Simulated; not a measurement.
# SnSb: single points about a listed cell

Method: DFT PBEsol, scalar-relativistic, plane waves, PAW.

### 1 The structure to begin with

Symmetry: F-43m, No. 216, cubic system. The conventional cell has a = 6.918 Å, b = 6.918 Å, c = 6.918 Å, α = 90.00°, β = 90.00°, γ = 90.00°. Sn (site symmetry -43m) is surrounded by 4 Sb at 3.00 Å. Sb (site symmetry -43m) has 4 Sn at 3.00 Å as nearest neighbours.

Structure file:

```xyz
2
Lattice="0.0000 3.4592 3.4592 3.4592 0.0000 3.4592 3.4592 3.4592 0.0000" Properties=species:S:1:pos:R:3 pbc="T T T"
Sn    0.0000    0.0000    0.0000
Sb    5.1888    5.1888    5.1888
```

The structure comes from the Materials Project (structure only).

### 2 Substitution of an element: Sn → C, probe on a coarse mesh

Against the listed cell: C takes all sites of Sn, and lengths are scaled by 0.864 as a first guess of the size; strain xx, yy, zz, yz, xz, xy = -3.5, -3.5, -3.5, +0.0, +0.0, +0.0 %.

The input, input.yaml:

```yaml
crystal:
  lattice:
    - [0.0, 2.8831245608, 2.8831245608]
    - [2.8831245608, 0.0, 2.8831245608]
    - [2.8831245608, 2.8831245608, 0.0]
  atoms:
    - { symbol: C, position: [0.0, 0.0, 0.0] }
    - { symbol: Sb, position: [0.75, 0.75, 0.75] }
basis:
  ecutwfc: 420
kpoints:
  mp_grid: { grid: [6, 6, 6] }
hamiltonian:
  xc: pbesol
scf:
  occupations: { method: gaussian, width: 0.1 }
output:
  forces: true
  stress: true
  eigenvalues: true
```

Started as:

```sh
$ dft run input.yaml --threads 1 --pin off --max-ram 1331MiB --backend cpu --events-out ev --progress --plain --runs-dir out
```

**Question.** How long does this run take on 1 thread of an Arm CPU, shared host, and how much memory does it need?

About 1.6 s, with a peak of 0.28 GiB.
